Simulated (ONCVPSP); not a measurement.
# An ONCV potential for tungsten, from input to tests

Task: generate the file, and judge it by its errors in other configurations, its logarithmic derivatives, its ghosts and its cutoff.

Method: ONCVPSP 4.0.1.1 (patched build), PBE, scalar-relativistic.

## Step 1: The atom and the settings

Typed settings, in words:

```json
{
 "element": "tungsten (W, Z = 74)",
 "type": "optimised norm-conserving Vanderbilt (ONCV)",
 "frozen core": "[Kr] 4d10 4f14",
 "valence charge": "14",
 "reference configuration": "5s2 5p6 5d4 6s2",
 "partial waves": "5s+6s: rc 1.65 bohr, ncon 4, nbas 8, qcut 6 1/bohr, 2 projectors; 5p: rc 1.60 bohr, ncon 4, nbas 7, qcut 9.6 1/bohr, 3 projectors, debl 1.7 Ha; 5d: rc 2.35 bohr, ncon 4, nbas 9, qcut 6 1/bohr, 2 projectors, debl 3.7 Ha",
 "local potential": "polynomial inside 1.50 bohr (lpopt 5, dvloc0 3 Ha)",
 "core correction": "polynomial model core, fcfact 0.6"
}
```

The outer shells as boxes (Hund's rule for the drawing; the calculation is spin-unpolarised):

```
[Kr] core
4d [↑↓][↑↓][↑↓][↑↓][↑↓]
4f [↑↓][↑↓][↑↓][↑↓][↑↓][↑↓][↑↓]
5s [↑↓]
5p [↑↓][↑↓][↑↓]
5d [↑ ][↑ ][↑ ][↑ ][  ]
6s [↑↓]
```

An earlier all-electron run gives the scale for the radii.

All-electron outer shells of the reference configuration (PBE, scalar-relativistic, ld1.x):

```tsv
shell	level (eV)	outermost node (bohr)	outermost maximum (bohr)
5s	-79.07	0.53	0.96
5p	-43.20	0.57	1.09
4f	-33.21	–	0.43
6s	-5.71	1.28	2.67
5d	-4.48	0.63	1.49
6p	-1.36	1.54	3.75
```

## Step 2: Generation

W.dat reads:

```
# ATOM AND REFERENCE CONFIGURATION
# atsym  z   nc   nv     iexc    psfile
  W 74.00   10    4        4      upf
#
#   n    l    f
    1    0    2.00
    2    0    2.00
    2    1    6.00
    3    0    2.00
    3    1    6.00
    3    2   10.00
    4    0    2.00
    4    1    6.00
    4    2   10.00
    4    3   14.00
    5    0    2.00
    5    1    6.00
    5    2    4.00
    6    0    2.00
#
# PSEUDOPOTENTIAL AND OPTIMIZATION
# lmax
    2
#
#   l,   rc,      ep,       ncon, nbas, qcut
    0    1.65    0.00    4    8    6.00
    1    1.60    0.00    4    7    9.60
    2    2.35    0.00    4    9    6.00
#
# LOCAL POTENTIAL
# lloc, lpopt,  rc(5),   dvloc0
    4    5    1.50    3.00
#
# VANDERBILT-KLEINMAN-BYLANDER PROJECTORs
# l, nproj, debl
    0    2    1.70
    1    3    1.70
    2    2    3.70
#
# MODEL CORE CHARGE
# icmod, fcfact, rcfact
    1    0.60    0.00
#
# LOG DERIVATIVE ANALYSIS
# epsh1, epsh2, depsh
   -4.00    5.00    0.02
#
# OUTPUT GRID
# rlmax, drl
    6.00    0.01
#
# TEST CONFIGURATIONS
# ncnf
    4
# nvcnf
#   n    l    f
    4
    5    0    2.00
    5    1    6.00
    5    2    4.00
    6    0    1.00
#
    4
    5    0    2.00
    5    1    6.00
    5    2    4.00
    6    0    0.00
#
    4
    5    0    2.00
    5    1    6.00
    5    2    3.00
    6    0    0.00
#
    5
    5    0    2.00
    5    1    6.00
    5    2    3.00
    6    0    2.00
    6    1    1.00
#
```

The run is started by

```console
$ oncvpsp.x < W.dat > W.out
```

The output, W.out (without the consistency checks and plot data):

```text
ONCVPSP  (Optimized Norm-Conservinng Vanderbilt PSeudopotential)
scalar-relativistic version 4.0.1.1, modified

#   n    l    f        energy (Ha)
    1    0    2.00    -2.5540165E+03
    2    0    2.00    -4.4081250E+02
    2    1    6.00    -3.8546869E+02
    3    0    2.00    -1.0152223E+02
    3    1    6.00    -8.5135760E+01
    3    2   10.00    -6.6302367E+01
    4    0    2.00    -2.0944040E+01
    4    1    6.00    -1.5570103E+01
    4    2   10.00    -8.7621447E+00
    4    3   14.00    -1.2203271E+00
    5    0    2.00    -2.9058909E+00
    5    1    6.00    -1.5876493E+00
    5    2    4.00    -1.6464925E-01
    6    0    2.00    -2.0995059E-01

Reference configufation results
  iterations    36
  all-electron total energy (Ha)   -1.61425134D+04

Begin loop to  construct optimized pseudo wave functions
and semi-local pseudopoentials for all angular momenta

Calculating optimized projector #   1

 for l=   0

    Fraction of norm inside rc  0.936817
    Optimizing pswf for qcut=   6.01 a_B^-1,  ecut=  18.06 Ha
    Residual kinetic energy error=  2.87D-04 Ha

    Energy error per electron        Cutoff
         Ha          eV             Ha
         0.01000     0.27211       11.90
         0.00100     0.02721       15.99
         0.00010     0.00272       38.45
         0.00001     0.00027       67.45

Calculating optimized projector #   2

 for l=   0

    Fraction of norm inside rc  0.054696
    Optimizing pswf for qcut=   6.01 a_B^-1,  ecut=  18.06 Ha
    Residual kinetic energy error=  1.95D-04 Ha

    Energy error per electron        Cutoff
         Ha          eV             Ha
         0.01000     0.27211        8.93
         0.00100     0.02721       15.13
         0.00010     0.00272       20.70
         0.00001     0.00027       67.99

   Wellstate for l =  1  n =  6
     eigenvalue =   0.1124
     asymptotic potential =   0.6124
     half-point radius =  4.6557

   Wellstate for l =  1  n =  7
     eigenvalue =   1.8124
     asymptotic potential =   2.3124
     half-point radius =  3.4908

Calculating optimized projector #   1

 for l=   1

    Fraction of norm inside rc  0.810739
    Optimizing pswf for qcut=   9.59 a_B^-1,  ecut=  45.98 Ha
    Residual kinetic energy error=  1.69D-07 Ha

    Energy error per electron        Cutoff
         Ha          eV             Ha
         0.01000     0.27211       20.49
         0.00100     0.02721       28.14
         0.00010     0.00272       33.71
         0.00001     0.00027       38.16

Calculating optimized projector #   2

 for l=   1

    Fraction of norm inside rc  0.058686
    Optimizing pswf for qcut=   9.59 a_B^-1,  ecut=  45.98 Ha
    Residual kinetic energy error=  4.39D-08 Ha

    Energy error per electron        Cutoff
         Ha          eV             Ha
         0.01000     0.27211        8.90
         0.00100     0.02721       24.51
         0.00010     0.00272       31.62
         0.00001     0.00027       36.98

Calculating optimized projector #   3

 for l=   1

    Fraction of norm inside rc  0.072863
    Optimizing pswf for qcut=   9.59 a_B^-1,  ecut=  45.98 Ha
    Residual kinetic energy error=  2.57D-07 Ha

    Energy error per electron        Cutoff
         Ha          eV             Ha
         0.01000     0.27211       18.71
         0.00100     0.02721       28.26
         0.00010     0.00272       34.81
         0.00001     0.00027       39.91

   Wellstate for l =  2  n =  8
     eigenvalue =   3.5354
     asymptotic potential =   4.0354
     half-point radius =  4.1451

Calculating optimized projector #   1

 for l=   2

    Fraction of norm inside rc  0.692943
    Optimizing pswf for qcut=   6.00 a_B^-1,  ecut=  18.03 Ha
    Residual kinetic energy error=  2.33D-06 Ha

    Energy error per electron        Cutoff
         Ha          eV             Ha
         0.01000     0.27211        9.86
         0.00100     0.02721       12.74
         0.00010     0.00272       15.04
         0.00001     0.00027       16.85

Calculating optimized projector #   2

 for l=   2

    Fraction of norm inside rc  0.177236
    Optimizing pswf for qcut=   6.00 a_B^-1,  ecut=  18.03 Ha
    Residual kinetic energy error=  6.30D-05 Ha

    Energy error per electron        Cutoff
         Ha          eV             Ha
         0.01000     0.27211       12.63
         0.00100     0.02721       15.51
         0.00010     0.00272       17.59
         0.00001     0.00027       32.08

Construct Vanderbilt / Kleinmman-Bylander projectors

B matrix Hermiticity error, ll=   0
   1   2    3.6068E-04

  Orthonormal projector coefficients  5.5108E+00 -3.2555E-01

B matrix Hermiticity error, ll=   1
   1   2    2.0623E-04
   1   3   -4.8941E-04
   2   3    9.3552E-05

  Orthonormal projector coefficients  8.5618E+00 -5.2215E-01  2.7124E-01

B matrix Hermiticity error, ll=   2
   1   2    2.3497E-04

  Orthonormal projector coefficients -1.4462E+01 -2.3017E-01

Model core correction analysis
  based on d2Exc/dn_idn_j

d2excae - all-electron derivatives

   -2.865042D-02   -2.496237D-02   -1.048326D-02   -1.479609D-03
   -2.497015D-02   -2.510883D-02   -1.394333D-02   -1.939082D-03
   -1.059351D-02   -1.425076D-02   -1.398326D-02   -3.929271D-03
   -1.660311D-03   -2.526238D-03   -5.110555D-03   -3.065569D-03

d2excps - pseudofunction derivatives with no core correction

   -5.101597D-02   -3.390442D-02   -1.235557D-02   -3.458862D-03
   -3.391337D-02   -3.238654D-02   -1.582942D-02   -2.532178D-03
   -1.247032D-02   -1.614906D-02   -1.500166D-02   -4.186383D-03
   -3.647338D-03   -3.139365D-03   -5.414017D-03   -3.332480D-03

rms 2nd derivative error    6.787733E-03

Polynomial model core charge

d2excps - pseudofunction derivatives with core correction

   -2.419578D-02   -2.269011D-02   -9.939916D-03   -1.261770D-03
   -2.269775D-02   -2.498220D-02   -1.394125D-02   -1.795406D-03
   -1.005038D-02   -1.424944D-02   -1.417225D-02   -3.956096D-03
   -1.441942D-03   -2.380997D-03   -5.140051D-03   -3.037266D-03

rms 2nd derivative error    1.390864E-03

Pseudoatom total energy  -68.583288

Diagnostic tests using Vanderbilt-Kleinman-Bylander pseudopotentials
  1 or more projectors used as specified by nproj input data

   l    rcore       rmatch      e in        delta e   norm test  slope test

   0   1.6517728   1.7019242  -2.9058909   0.0000000   1.0002580   1.0002503
   0   1.6517728   1.7019242  -0.2099506   0.0000045   1.0000405   1.0000355

   1   1.6030992   1.6517728  -1.5876493  -0.0000074   1.0001633   1.0001774
   1   1.6030992   1.6517728   0.1123507   0.0000054   1.0003704   1.0003704
   1   1.6030992   1.6517728   1.8123507   0.0000597   1.0004229   1.0004229

   2   2.3508838   2.4222617  -0.1646492   0.0001239   0.9975263   0.9980221
   2   2.3508838   2.4222617   3.5353508   0.0000342   1.0008996   1.0008996

 Testing for bound ghosts
   n   l    E NL Schr. Eq   E Basis Diag.   E Cutoff

   1   0       -2.905891       -2.905890     96.89
   2   0       -0.209946       -0.150650     96.89

   2   1       -1.587657       -1.587626    118.03

       2                       -1.278999     80.21  WARNING - GHOST(-)
   3   2       -0.164525       -0.163563     80.21

 Testing for highly-localized positive-energy ghosts
       l    <radius>/rc     E Basis Diag.   E Cutoff

Test configuration 0

   n   l     f        eae           eps        diff
   1   0  2.0000-2554.01648257
   2   0  2.0000 -440.81249975
   2   1  6.0000 -385.46869021
   3   0  2.0000 -101.52222840
   3   1  6.0000  -85.13576036
   3   2 10.0000  -66.30236720
   4   0  2.0000  -20.94403960
   4   1  6.0000  -15.57010256
   4   2 10.0000   -8.76214472
   4   3 14.0000   -1.22032709
   5   0  2.0000   -2.90589091   -2.90589091    0.00D+00
   5   1  6.0000   -1.58764932   -1.58765674   -7.42D-06
   5   2  4.0000   -0.16464925   -0.16452535    1.24D-04
   6   0  2.0000   -0.20995059   -0.20994609    4.49D-06

    Total energies and differences
      AE_ref= -1.61425134D+04  AE_tst= -1.61425134D+04  dif=  0.00D+00
      PS_ref= -6.85832877D+01  PS_tst= -6.85832877D+01  dif=  1.42D-14
      PSP excitation error= -1.42D-14

Test configuration 1

   n   l     f        eae           eps        diff
   1   0  2.0000-2554.29339267
   2   0  2.0000 -441.08744223
   2   1  6.0000 -385.74369191
   3   0  2.0000 -101.79738334
   3   1  6.0000  -85.41091876
   3   2 10.0000  -66.57739252
   4   0  2.0000  -21.21929772
   4   1  6.0000  -15.84531711
   4   2 10.0000   -9.03722917
   4   3 14.0000   -1.49534176
   5   0  2.0000   -3.18114191   -3.18263850   -1.50D-03
   5   1  6.0000   -1.86379527   -1.86425071   -4.55D-04
   5   2  4.0000   -0.43098130   -0.43093001    5.13D-05
   6   0  1.0000   -0.44766545   -0.44784409   -1.79D-04

    Total energies and differences
      AE_ref= -1.61425134D+04  AE_tst= -1.61421869D+04  dif=  3.26D-01
      PS_ref= -6.85832877D+01  PS_tst= -6.82566439D+01  dif=  3.27D-01
      PSP excitation error= -1.82D-04

Test configuration 2

   n   l     f        eae           eps        diff
   1   0  2.0000-2554.61257383
   2   0  2.0000 -441.40399517
   2   1  6.0000 -386.06033646
   3   0  2.0000 -102.11383988
   3   1  6.0000  -85.72738216
   3   2 10.0000  -66.89373317
   4   0  2.0000  -21.53583630
   4   1  6.0000  -16.16181158
   4   2 10.0000   -9.35356450
   4   3 14.0000   -1.81143461
   5   0  2.0000   -3.49679521   -3.50102822   -4.23D-03
   5   1  6.0000   -2.17922323   -2.18091221   -1.69D-03
   5   2  4.0000   -0.73062511   -0.73105352   -4.28D-04

    Total energies and differences
      AE_ref= -1.61425134D+04  AE_tst= -1.61416107D+04  dif=  9.03D-01
      PS_ref= -6.85832877D+01  PS_tst= -6.76797929D+01  dif=  9.03D-01
      PSP excitation error= -8.09D-04

Test configuration 3

   n   l     f        eae           eps        diff
   1   0  2.0000-2555.09139038
   2   0  2.0000 -441.88462466
   2   1  6.0000 -386.54100199
   3   0  2.0000 -102.59157382
   3   1  6.0000  -86.20512918
   3   2 10.0000  -67.37199265
   4   0  2.0000  -22.01305344
   4   1  6.0000  -16.63916079
   4   2 10.0000   -9.83111873
   4   3 14.0000   -2.28795387
   5   0  2.0000   -3.96754052   -3.97328457   -5.74D-03
   5   1  6.0000   -2.63955155   -2.64322746   -3.68D-03
   5   2  3.0000   -1.14320517   -1.14416532   -9.60D-04

    Total energies and differences
      AE_ref= -1.61425134D+04  AE_tst= -1.61406779D+04  dif=  1.84D+00
      PS_ref= -6.85832877D+01  PS_tst= -6.67460974D+01  dif=  1.84D+00
      PSP excitation error= -1.73D-03

Test configuration 4

   n   l     f        eae           eps        diff
   1   0  2.0000-2554.16206692
   2   0  2.0000 -440.96142457
   2   1  6.0000 -385.61749166
   3   0  2.0000 -101.66990286
   3   1  6.0000  -85.28342812
   3   2 10.0000  -66.45040927
   4   0  2.0000  -21.09160970
   4   1  6.0000  -15.71779604
   4   2 10.0000   -8.91010159
   4   3 14.0000   -1.36796813
   5   0  2.0000   -3.05114285   -3.05047975    6.63D-04
   5   1  6.0000   -1.72616521   -1.72682869   -6.63D-04
   5   2  3.0000   -0.26936870   -0.26944966   -8.10D-05
   6   0  2.0000   -0.27238785   -0.27238739    4.63D-07
   6   1  1.0000   -0.08749148   -0.08745723    3.42D-05

    Total energies and differences
      AE_ref= -1.61425134D+04  AE_tst= -1.61423657D+04  dif=  1.48D-01
      PS_ref= -6.85832877D+01  PS_tst= -6.84357013D+01  dif=  1.48D-01
      PSP excitation error=  6.87D-05
```

Wall time 4.3 s (1 thread of Intel Xeon 6975P-C, shared host).

Partial waves on a coarse radial grid (AE all-electron, PS pseudo):

```csv
r (bohr),5s AE,5s PS,5p AE,5p PS
0.118,0.3098,0.1570,0.2942,0.0166
0.235,-0.0699,0.3144,-0.0344,0.0695
0.353,-0.6230,0.4752,-0.5262,0.1668
0.470,-0.3104,0.6332,-0.3765,0.3089
0.588,0.2926,0.7812,0.0665,0.4872
0.705,0.7796,0.9028,0.4950,0.6746
0.822,1.0558,0.9862,0.8009,0.8413
0.940,1.1509,1.0236,0.9749,0.9614
1.058,1.1210,1.0123,1.0390,1.0185
1.175,1.0215,0.9564,1.0266,1.0142
1.292,0.8910,0.8636,0.9668,0.9623
1.410,0.7525,0.7457,0.8803,0.8793
1.528,0.6214,0.6207,0.7826,0.7825
1.645,0.5056,0.5054,0.6846,0.6845
1.763,0.4054,0.4053,0.5903,0.5903
1.880,0.3226,0.3225,0.5047,0.5046
1.998,0.2542,0.2541,0.4276,0.4275
2.115,0.1995,0.1994,0.3606,0.3605
2.232,0.1558,0.1558,0.3026,0.3025
2.350,0.1209,0.1209,0.2525,0.2525
2.468,0.0936,0.0935,0.2101,0.2100
2.585,0.0723,0.0723,0.1745,0.1745
2.702,0.0558,0.0558,0.1447,0.1447
2.820,0.0429,0.0428,0.1195,0.1195
2.938,0.0329,0.0328,0.0985,0.0985
3.055,0.0252,0.0252,0.0813,0.0812
```

Densities times 4π (e/bohr³); a dash where the program caps the true core:

| r (bohr) | pseudo valence | true core | model core |
| --- | --- | --- | --- |
| 0.118 | 4.02 | – | 127.1 |
| 0.353 | 5.429 | – | 112 |
| 0.588 | 8.452 | – | 67.02 |
| 0.822 | 10.32 | 24.73 | 22.61 |
| 1.058 | 8.685 | 4.833 | 4.833 |
| 1.292 | 5.417 | 1.191 | 1.191 |
| 1.528 | 2.901 | 0.3353 | 0.3353 |
| 1.763 | 1.556 | 0.1036 | 0.1036 |
| 1.998 | 0.8882 | 0.03403 | 0.03403 |
| 2.232 | 0.5535 | 0.01175 | 0.01175 |
| 2.468 | 0.3685 | 0.004167 | 0.004167 |
| 2.702 | 0.2562 | 0.001537 | 0.001537 |
| 2.938 | 0.1813 | 0.0005767 | 0.0005767 |

## Step 3: The configuration tests of the same run

The tests as a table, with energies relative to 5s2 5p6 5d4 6s2.

| valence configuration | charge | ΔE all-electron (eV) | error AE − PS (meV) |
| --- | --- | --- | --- |
| 5s2 5p6 5d4 6s1 | +1 | 8.883 | -5.0 |
| 5s2 5p6 5d4 6s0 | +2 | 24.563 | -22 |
| 5s2 5p6 5d3 6s0 | +3 | 49.945 | -47 |
| 5s2 5p6 5d3 6s2 6p1 | 0 | 4.018 | +1.9 |

## Step 4: Logarithmic derivatives

Taken from the files of the generation run. The phase is arctan(r·R′/R) of the radial function R, unwrapped, with energies in Ha. A pole is an energy at which the radial function vanishes at the test radius. The pseudo phase is shifted by a multiple of π to meet the all-electron one at the reference energy. Levels narrower than the energy grid can be missing from the poles. The last column is the largest difference on the grid between −0.5 and +0.5 Ha.

| channel | radius (bohr) | reference (Ha) | poles AE | poles PS | window around the reference with phases within 0.05 rad (Ha) | largest difference near zero (rad) |
| --- | --- | --- | --- | --- | --- | --- |
| s | 1.67 | -0.21 | -2.38 | -2.38 | the whole range | 0.000 |
| p | 1.62 | -1.59 | -0.44 | -0.44 | the whole range | 0.000 |
| d | 2.38 | -0.16 | 0.31, 4.42 | -1.27, 0.33, 4.46 | -1.1 to 1.2 | 0.010 |

Phases (rad) along the scan:

```csv
E (Ha),d AE,d PS,s AE,s PS
-3.98,1.392,4.533,0.851,0.851
-3.50,1.377,4.518,-0.099,-0.100
-3.02,1.358,4.498,-1.227,-1.227
-2.54,1.331,4.471,-1.520,-1.520
-2.06,1.293,4.430,-1.644,-1.644
-1.58,1.228,4.350,-1.724,-1.725
-1.10,1.091,1.145,-1.795,-1.795
-0.62,0.546,0.579,-1.871,-1.871
-0.14,-1.173,-1.172,-1.969,-1.969
0.34,-1.586,-1.576,-2.117,-2.118
0.82,-1.779,-1.757,-2.378,-2.380
1.30,-2.064,-2.004,-2.876,-2.885
1.78,-3.100,-2.888,-3.558,-3.575
2.26,-4.202,-4.160,-4.023,-4.040
2.74,-4.473,-4.466,-4.263,-4.278
3.22,-4.582,-4.582,-4.397,-4.411
3.70,-4.646,-4.646,-4.480,-4.495
4.18,-4.692,-4.691,-4.538,-4.555
4.66,-4.732,-4.726,-4.581,-4.600
```

## Step 5: Plane-wave cutoff and ghosts

Read off the output, the cutoffs (Ha) at which the residual kinetic energy of the hardest occupied pseudo-wave falls to 1 and 0.1 mHa per electron: 28 Ha and 38 Ha.

The program's own ghost test: GHOST(-) flagged for d at -34.8 eV; no localised positive-energy state flagged.

Cutoff (Ha) at which the first wave of each channel reaches a given error (Ha per electron):

```csv
error,s,p,d
1.0e-02,11.9,20.5,9.9
3.2e-03,14.0,24.7,11.3
1.0e-03,16.0,28.1,12.7
3.2e-04,17.9,31.1,13.9
1.0e-04,38.4,33.7,15.0
3.2e-05,60.7,36.2,15.9
1.0e-05,67.4,38.2,16.8
```

## Step 6: Summary of results

| quantity | value |
| --- | --- |
| cutoffs for 1 and 0.1 mHa per electron, occupied waves | 28 Ha and 38 Ha |
| bound ghosts | d at -34.80 eV |
| GHOST(+) flags | none at low energy |
| largest test error (AE − PS) | -47 meV, for 5s2 5p6 5d3 6s0 |
| largest phase difference near zero energy, channels read | 0.010 rad |
| rms error of d²Exc/dn², without and with the model core | 6.79 and 1.39 mHa |

**Reading.** A bound ghost (d) makes it unfit for use: electrons can fall into a state that the atom doesn't have. By total energies transferability is fair: the largest error is 47 meV on 49.9 eV, for 5s2 5p6 5d3 6s0. That test lies far up in energy; among those under 40 eV, nearer to bonding, the largest error is 22 meV. The potential is of middling hardness: the looser tolerance needs 28 Ha. At the looser tolerance the 5p wave is the slowest; 5s needs 16 Ha. Near zero energy the phases of the channels with partial waves agree within 0.010 rad. The pseudo curves have a pole with no partner nearby in the atom's: d at -1.27 Ha. These are tests on the free atom; a crystal test is still owed.
